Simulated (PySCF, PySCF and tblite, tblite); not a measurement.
# C7H12O3S: conformers and averaged spectra, part 3 of 4

PySCF and tblite. Atoms count from 0.

## (10) Shieldings, conformer 5: PBE0/6-31G*

Job settings and geometry (Å):

```
{"job": {"xc": "PBE0", "basis": "6-31G*", "kind": "nmr", "pop": false}, "charge": 0, "multiplicity": 1}
C      3.243300     0.703289     0.372717
C      2.235003    -0.399158     0.196962
O      2.462090    -1.492647    -0.252827
O      1.033558    -0.007916     0.623009
C     -0.044521    -0.939993     0.536977
C     -0.626537    -0.958734    -0.879073
C     -1.224152     0.391122    -1.261534
C     -2.426661     0.724876    -0.404566
S     -1.875250     1.106981     1.324533
O     -0.828772     2.114153     1.195629
C     -1.064786    -0.551606     1.592810
H      3.942474     0.418849     1.156331
H      3.804605     0.832385    -0.549119
H      2.737397     1.623298     0.647777
H      0.357096    -1.940940     0.762926
H     -1.388179    -1.739787    -0.933929
H      0.176226    -1.221491    -1.570067
H     -1.506100     0.381243    -2.316651
H     -0.476287     1.175439    -1.115852
H     -3.142316    -0.092405    -0.341243
H     -2.929953     1.622802    -0.760915
H     -0.584575    -0.487074     2.568500
H     -1.876202    -1.274798     1.631498
```

Log:

```text
coarse grid: 19928 points
cycle   1  E = -896.8858956587  dE =  2.047e+00  |g| = 1.213e+00  |ddm| = 4.696e+00
cycle   2  E = -895.8404965149  dE =  1.045e+00  |g| = 2.545e+00  |ddm| = 4.682e+00
cycle   3  E = -897.1506074788  dE = -1.310e+00  |g| = 3.991e-01  |ddm| = 3.978e+00
cycle   4  E = -897.1818559942  dE = -3.125e-02  |g| = 1.413e-01  |ddm| = 5.631e-01
cycle   5  E = -897.1853830760  dE = -3.527e-03  |g| = 4.924e-02  |ddm| = 1.612e-01
cycle   6  E = -897.1858337561  dE = -4.507e-04  |g| = 1.657e-02  |ddm| = 4.780e-02
cycle   7  E = -897.1858850379  dE = -5.128e-05  |g| = 5.040e-03  |ddm| = 1.789e-02
cycle   8  E = -897.1858900749  dE = -5.037e-06  |g| = 9.086e-04  |ddm| = 4.475e-03
final grid: 188296 points
cycle   9  E = -897.0797691823  dE = -3.959e-05  |g| = 1.511e-02  |ddm| = 4.160e-02
cycle  10  E = -897.0796998093  dE =  6.937e-05  |g| = 2.354e-02  |ddm| = 3.757e-02
cycle  11  E = -897.0798197197  dE = -1.199e-04  |g| = 3.319e-03  |ddm| = 2.577e-02
cycle  12  E = -897.0798219512  dE = -2.232e-06  |g| = 5.142e-04  |ddm| = 3.937e-03
cycle  13  E = -897.0798219997  dE = -4.847e-08  |g| = 1.517e-04  |ddm| = 6.039e-04
cycle  14  E = -897.0798220038  dE = -4.106e-09  |g| = 5.453e-05  |ddm| = 1.927e-04
cycle  15  E = -897.0798220044  dE = -6.173e-10  |g| = 1.711e-05  |ddm| = 7.423e-05
converged SCF energy = -897.0798220044

GIAO shielding tensors (ppm)
atom      isotropic    diamagn.    paramagn.     s11        s22        s33       span
  0 C      175.227     253.499     -78.272    156.076    168.443    201.162     45.086
  1 C       35.342     244.597    -209.255    -54.216     69.869     90.373    144.589
  2 O      -47.496     400.253    -447.749   -307.239   -174.068    338.818    646.057
  3 O      130.034     400.497    -270.462    -34.647    205.192    219.557    254.205
  4 C      130.368     240.803    -110.436    101.639    126.269    163.194     61.555
  5 C      165.704     247.540     -81.836    153.576    166.671    176.865     23.289
  6 C      184.223     247.336     -63.113    172.198    182.401    198.070     25.872
  7 C      145.665     254.257    -108.592    126.196    143.124    167.675     41.479
  8 S      256.495    1050.669    -794.174     70.284    170.734    528.466    458.182
  9 O      304.684     398.284     -93.599     93.484    319.844    500.725    407.242
 10 C      145.536     255.717    -110.181    125.986    147.152    163.469     37.483
 11 H       30.377      27.596       2.782     27.558     28.033     35.541      7.983
 12 H       30.470      28.613       1.857     27.294     28.505     35.613      8.319
 13 H       30.219      30.499      -0.280     25.137     31.959     33.560      8.424
 14 H       27.020      31.572      -4.552     23.616     26.881     30.564      6.948
 15 H       30.963      32.764      -1.801     27.331     29.199     36.358      9.027
 16 H       29.960      32.353      -2.393     25.110     29.689     35.079      9.969
 17 H       30.919      31.173      -0.255     25.031     29.065     38.660     13.629
 18 H       29.122      31.429      -2.307     26.720     27.880     32.766      6.046
 19 H       30.334      31.645      -1.311     27.362     28.730     34.910      7.547
 20 H       29.711      29.959      -0.248     25.601     27.694     35.837     10.236
 21 H       29.577      30.945      -1.368     26.077     28.485     34.169      8.092
 22 H       30.543      31.853      -1.310     27.866     28.570     35.193      7.326
```

Run time: 36 s. Hardware: 1 thread of Arm Neoverse V1, shared host; peak memory 0.88 GiB.

This run: HOMO -6.32 eV, LUMO 0.68 eV; dipole 2.55 D.

## (11) Shieldings, conformer 6: PBE0/6-31G*

Job settings and geometry (Å):

```
{"job": {"xc": "PBE0", "basis": "6-31G*", "kind": "nmr", "pop": false}, "charge": 0, "multiplicity": 1}
C      3.021424     0.163190     0.809802
C      2.133730    -0.120602    -0.364379
O      2.414344    -0.795920    -1.318388
O      0.939896     0.471745    -0.204938
C     -0.094722     0.110588    -1.125757
C     -1.234884     1.120046    -0.969411
C     -2.230809     0.718655     0.122198
C     -1.518099     0.128602     1.322032
S     -0.924780    -1.595882     0.958395
O      0.360742    -1.724631     1.645751
C     -0.545022    -1.313734    -0.844984
H      4.049773    -0.088890     0.572761
H      2.933394     1.202679     1.111929
H      2.668991    -0.467179     1.626682
H      0.327333     0.163803    -2.140451
H     -1.754694     1.225199    -1.922155
H     -0.785814     2.082810    -0.720298
H     -2.945862    -0.012221    -0.262643
H     -2.800277     1.600515     0.423503
H     -2.186107     0.031285     2.177193
H     -0.643531     0.708600     1.608359
H      0.249644    -2.019617    -1.084299
H     -1.439421    -1.562056    -1.410823
```

Log:

```text
coarse grid: 19928 points
cycle   1  E = -896.8927045841  dE =  2.035e+00  |g| = 1.199e+00  |ddm| = 4.689e+00
cycle   2  E = -895.9090363557  dE =  9.837e-01  |g| = 2.485e+00  |ddm| = 4.453e+00
cycle   3  E = -897.1477035661  dE = -1.239e+00  |g| = 4.038e-01  |ddm| = 3.751e+00
cycle   4  E = -897.1804246194  dE = -3.272e-02  |g| = 1.347e-01  |ddm| = 5.627e-01
cycle   5  E = -897.1836896347  dE = -3.265e-03  |g| = 4.406e-02  |ddm| = 1.494e-01
cycle   6  E = -897.1840620973  dE = -3.725e-04  |g| = 1.422e-02  |ddm| = 4.248e-02
cycle   7  E = -897.1840989429  dE = -3.685e-05  |g| = 5.128e-03  |ddm| = 1.648e-02
cycle   8  E = -897.1841040351  dE = -5.092e-06  |g| = 9.299e-04  |ddm| = 4.606e-03
final grid: 188296 points
cycle   9  E = -897.0778542085  dE = -3.343e-05  |g| = 1.499e-02  |ddm| = 4.006e-02
cycle  10  E = -897.0777823249  dE =  7.188e-05  |g| = 2.363e-02  |ddm| = 3.765e-02
cycle  11  E = -897.0779040804  dE = -1.218e-04  |g| = 3.387e-03  |ddm| = 2.646e-02
cycle  12  E = -897.0779064138  dE = -2.333e-06  |g| = 4.881e-04  |ddm| = 3.890e-03
cycle  13  E = -897.0779064558  dE = -4.206e-08  |g| = 1.517e-04  |ddm| = 5.578e-04
cycle  14  E = -897.0779064601  dE = -4.300e-09  |g| = 4.862e-05  |ddm| = 1.856e-04
cycle  15  E = -897.0779064607  dE = -5.246e-10  |g| = 1.344e-05  |ddm| = 6.865e-05
converged SCF energy = -897.0779064607

GIAO shielding tensors (ppm)
atom      isotropic    diamagn.    paramagn.     s11        s22        s33       span
  0 C      174.237     253.756     -79.519    154.082    166.418    202.212     48.130
  1 C       34.251     244.857    -210.606    -57.533     68.853     91.432    148.965
  2 O      -60.188     400.724    -460.912   -322.779   -176.000    318.216    640.995
  3 O      138.788     401.744    -262.956    -17.115    198.347    235.133    252.248
  4 C      131.461     240.432    -108.972    104.355    125.240    164.787     60.432
  5 C      167.794     246.139     -78.345    159.742    167.885    175.756     16.014
  6 C      179.415     245.064     -65.649    172.385    179.200    186.660     14.275
  7 C      145.978     255.422    -109.444    107.679    152.426    177.829     70.150
  8 S      241.975    1051.849    -809.874     91.649    136.192    498.084    406.436
  9 O      288.577     396.927    -108.350     89.805    298.820    477.106    387.300
 10 C      150.720     257.505    -106.785    119.269    152.982    179.909     60.640
 11 H       30.822      27.960       2.862     26.701     28.946     36.820     10.120
 12 H       30.585      30.509       0.076     26.386     30.688     34.680      8.294
 13 H       29.676      29.755      -0.079     25.085     31.043     32.900      7.814
 14 H       26.823      31.295      -4.472     22.932     26.457     31.078      8.147
 15 H       30.576      30.799      -0.222     25.684     28.788     37.256     11.572
 16 H       30.298      31.019      -0.722     26.132     29.142     35.620      9.488
 17 H       31.200      30.737       0.463     27.624     28.614     37.361      9.737
 18 H       30.574      29.500       1.074     25.432     28.246     38.045     12.613
 19 H       29.189      31.058      -1.869     25.582     27.937     34.049      8.468
 20 H       29.476      32.801      -3.325     26.049     29.741     32.638      6.589
 21 H       29.045      32.272      -3.227     24.595     29.589     32.951      8.356
 22 H       30.465      32.432      -1.967     27.435     28.586     35.375      7.940
```

It took 37 s on 1 thread of Arm Neoverse V1, shared host; peak memory 0.89 GiB.

Key values: HOMO -6.28 eV, LUMO 0.78 eV; dipole 4.43 D.

## (12) Shieldings, conformer 7: PBE0/6-31G*

Job settings and geometry (Å):

```
{"job": {"xc": "PBE0", "basis": "6-31G*", "kind": "nmr", "pop": false}, "charge": 0, "multiplicity": 1}
C      3.812064     0.019377     0.225973
C      2.488597     0.609423    -0.178659
O      2.339245     1.579098    -0.872861
O      1.476770    -0.085025     0.357175
C      0.142719     0.373049     0.087718
C     -0.730488    -0.081027     1.260020
C     -2.205861    -0.190629     0.869558
C     -2.606685     0.919354    -0.079360
S     -1.958945     0.554120    -1.783616
O     -2.744583    -0.589077    -2.247710
C     -0.340488    -0.190933    -1.236137
H      4.600310     0.427690    -0.398517
H      4.006948     0.275232     1.265418
H      3.776643    -1.062852     0.141827
H      0.182058     1.467953     0.011453
H     -0.610700     0.624579     2.083801
H     -0.361619    -1.050817     1.597515
H     -2.819695    -0.163265     1.772231
H     -2.404644    -1.142599     0.371167
H     -2.225360     1.891794     0.223159
H     -3.687427     0.972864    -0.200240
H     -0.487913    -1.269042    -1.188299
H      0.375176     0.040289    -2.025156
```

Log:

```text
coarse grid: 19928 points
cycle   1  E = -896.8830173710  dE =  2.021e+00  |g| = 1.213e+00  |ddm| = 4.689e+00
cycle   2  E = -895.8070617542  dE =  1.076e+00  |g| = 2.574e+00  |ddm| = 4.520e+00
cycle   3  E = -897.1421990211  dE = -1.335e+00  |g| = 4.170e-01  |ddm| = 3.835e+00
cycle   4  E = -897.1773589640  dE = -3.516e-02  |g| = 1.385e-01  |ddm| = 5.883e-01
cycle   5  E = -897.1808146082  dE = -3.456e-03  |g| = 4.396e-02  |ddm| = 1.528e-01
cycle   6  E = -897.1811920393  dE = -3.774e-04  |g| = 1.437e-02  |ddm| = 4.212e-02
cycle   7  E = -897.1812295249  dE = -3.749e-05  |g| = 5.354e-03  |ddm| = 1.652e-02
cycle   8  E = -897.1812350616  dE = -5.537e-06  |g| = 1.029e-03  |ddm| = 4.774e-03
final grid: 188296 points
cycle   9  E = -897.0753808746  dE = -4.160e-05  |g| = 1.576e-02  |ddm| = 4.033e-02
cycle  10  E = -897.0753006038  dE =  8.027e-05  |g| = 2.496e-02  |ddm| = 3.944e-02
cycle  11  E = -897.0754358013  dE = -1.352e-04  |g| = 3.561e-03  |ddm| = 2.771e-02
cycle  12  E = -897.0754383562  dE = -2.555e-06  |g| = 5.614e-04  |ddm| = 4.169e-03
cycle  13  E = -897.0754384142  dE = -5.802e-08  |g| = 1.604e-04  |ddm| = 6.609e-04
cycle  14  E = -897.0754384191  dE = -4.836e-09  |g| = 5.624e-05  |ddm| = 2.028e-04
cycle  15  E = -897.0754384198  dE = -6.903e-10  |g| = 1.606e-05  |ddm| = 7.585e-05
converged SCF energy = -897.0754384198

GIAO shielding tensors (ppm)
atom      isotropic    diamagn.    paramagn.     s11        s22        s33       span
  0 C      175.202     252.052     -76.851    154.507    168.687    202.412     47.905
  1 C       35.539     243.723    -208.184    -54.012     70.290     90.340    144.353
  2 O      -63.569     401.505    -465.074   -332.816   -172.044    314.153    646.968
  3 O      130.422     400.475    -270.053    -23.965    193.212    222.018    245.983
  4 C      133.352     244.207    -110.855     98.242    127.790    174.025     75.783
  5 C      167.499     247.559     -80.060    152.275    172.980    177.244     24.969
  6 C      180.810     245.804     -64.995    167.079    180.945    194.404     27.324
  7 C      148.279     253.585    -105.307    120.023    149.378    175.434     55.411
  8 S      240.893    1050.271    -809.378    100.787    160.149    461.744    360.957
  9 O      301.263     391.686     -90.422     98.790    304.687    500.313    401.524
 10 C      140.783     255.661    -114.877     92.301    146.001    184.047     91.746
 11 H       30.689      27.015       3.673     26.560     29.242     36.263      9.703
 12 H       30.354      28.434       1.920     26.908     29.334     34.818      7.910
 13 H       30.514      29.755       0.759     26.302     30.765     34.476      8.174
 14 H       27.572      33.249      -5.677     24.014     28.103     30.600      6.587
 15 H       30.417      32.099      -1.682     25.654     29.479     36.119     10.464
 16 H       30.410      32.223      -1.813     25.562     29.986     35.681     10.119
 17 H       30.484      30.006       0.478     24.699     28.482     38.270     13.570
 18 H       29.528      30.866      -1.338     26.567     27.902     34.115      7.547
 19 H       30.298      31.264      -0.966     27.069     29.249     34.574      7.505
 20 H       30.225      29.747       0.478     26.113     28.163     36.399     10.286
 21 H       30.382      33.406      -3.024     28.231     29.213     33.703      5.472
 22 H       28.804      32.597      -3.793     24.947     30.152     31.313      6.366
```

Wall time 35 s (1 thread of Arm Neoverse V1, shared host); peak memory 0.92 GiB.

In short: HOMO -6.37 eV, LUMO 0.44 eV; dipole 4.11 D.

## (13) Shieldings, conformer 8: PBE0/6-31G*

Job settings and geometry (Å):

```
{"job": {"xc": "PBE0", "basis": "6-31G*", "kind": "nmr", "pop": false}, "charge": 0, "multiplicity": 1}
C      3.774387     0.470282    -0.197461
C      2.428604    -0.094402    -0.562464
O      2.194425    -0.775299    -1.524679
O      1.508348     0.247050     0.348363
C      0.174508    -0.245522     0.147328
C     -0.585040     0.686074    -0.805527
C     -2.100444     0.577898    -0.621754
C     -2.519871    -0.847740    -0.330638
S     -2.094178    -1.292940     1.422897
O     -3.022376    -0.523542     2.250156
C     -0.496095    -0.333443     1.501282
H      3.667706     1.498609     0.135095
H      4.188183    -0.112868     0.622692
H      4.440324     0.409679    -1.052392
H      0.263187    -1.248195    -0.292318
H     -0.306586     0.435029    -1.830436
H     -0.262930     1.711475    -0.612026
H     -2.599062     0.945093    -1.521115
H     -2.433891     1.201599     0.211481
H     -2.036893    -1.569099    -0.985665
H     -3.600491    -0.967694    -0.390362
H     -0.734757     0.650428     1.901388
H      0.142025    -0.858869     2.210822
```

Log:

```text
coarse grid: 19928 points
cycle   1  E = -896.8824435992  dE =  2.023e+00  |g| = 1.215e+00  |ddm| = 4.691e+00
cycle   2  E = -895.7861756688  dE =  1.096e+00  |g| = 2.594e+00  |ddm| = 4.589e+00
cycle   3  E = -897.1414086265  dE = -1.355e+00  |g| = 4.211e-01  |ddm| = 3.896e+00
cycle   4  E = -897.1772101153  dE = -3.580e-02  |g| = 1.397e-01  |ddm| = 5.936e-01
cycle   5  E = -897.1807514237  dE = -3.541e-03  |g| = 4.289e-02  |ddm| = 1.527e-01
cycle   6  E = -897.1811191389  dE = -3.677e-04  |g| = 1.359e-02  |ddm| = 4.117e-02
cycle   7  E = -897.1811521252  dE = -3.299e-05  |g| = 5.442e-03  |ddm| = 1.595e-02
cycle   8  E = -897.1811577818  dE = -5.657e-06  |g| = 1.050e-03  |ddm| = 4.871e-03
final grid: 188296 points
cycle   9  E = -897.0753025519  dE = -4.618e-05  |g| = 1.540e-02  |ddm| = 4.279e-02
cycle  10  E = -897.0752269883  dE =  7.556e-05  |g| = 2.425e-02  |ddm| = 3.846e-02
cycle  11  E = -897.0753548667  dE = -1.279e-04  |g| = 3.519e-03  |ddm| = 2.708e-02
cycle  12  E = -897.0753573477  dE = -2.481e-06  |g| = 5.449e-04  |ddm| = 4.122e-03
cycle  13  E = -897.0753574021  dE = -5.433e-08  |g| = 1.627e-04  |ddm| = 6.410e-04
cycle  14  E = -897.0753574070  dE = -4.956e-09  |g| = 6.000e-05  |ddm| = 2.060e-04
cycle  15  E = -897.0753574077  dE = -7.424e-10  |g| = 2.007e-05  |ddm| = 7.550e-05
converged SCF energy = -897.0753574077

GIAO shielding tensors (ppm)
atom      isotropic    diamagn.    paramagn.     s11        s22        s33       span
  0 C      175.225     252.051     -76.825    154.751    168.614    202.311     47.560
  1 C       35.983     243.868    -207.885    -53.982     71.008     90.923    144.905
  2 O      -60.615     402.062    -462.677   -325.823   -170.212    314.189    640.012
  3 O      128.455     400.405    -271.950    -26.175    205.061    206.478    232.654
  4 C      133.564     244.748    -111.184     97.404    128.508    174.781     77.377
  5 C      166.652     248.664     -82.012    147.393    175.071    177.490     30.097
  6 C      180.296     245.712     -65.416    166.629    180.074    194.184     27.555
  7 C      148.161     253.521    -105.360    118.793    149.532    176.160     57.367
  8 S      239.034    1049.838    -810.805     97.392    159.179    460.530    363.138
  9 O      300.389     390.560     -90.171     97.343    303.751    500.073    402.730
 10 C      140.562     254.610    -114.048     96.233    143.839    181.614     85.381
 11 H       30.518      29.670       0.848     26.272     30.777     34.503      8.231
 12 H       30.354      28.279       2.075     26.934     29.315     34.812      7.879
 13 H       30.697      27.140       3.557     26.600     29.226     36.265      9.665
 14 H       27.627      33.241      -5.614     24.011     28.109     30.763      6.752
 15 H       29.912      32.884      -2.972     24.548     30.571     34.616     10.068
 16 H       30.805      32.918      -2.113     25.970     30.775     35.669      9.700
 17 H       30.483      30.167       0.316     24.803     28.405     38.242     13.439
 18 H       29.563      31.172      -1.609     26.625     27.840     34.224      7.599
 19 H       30.218      31.320      -1.102     26.716     29.432     34.504      7.788
 20 H       30.229      29.795       0.434     26.252     28.109     36.326     10.073
 21 H       30.072      32.958      -2.886     28.067     28.610     33.538      5.471
 22 H       29.094      31.504      -2.410     25.451     29.321     32.509      7.058
```

It took 36 s on 1 thread of Arm Neoverse V1, shared host; peak memory 0.88 GiB.

This run: HOMO -6.43 eV, LUMO 0.49 eV; dipole 2.67 D.

(Part 3 of 4 ends here.)
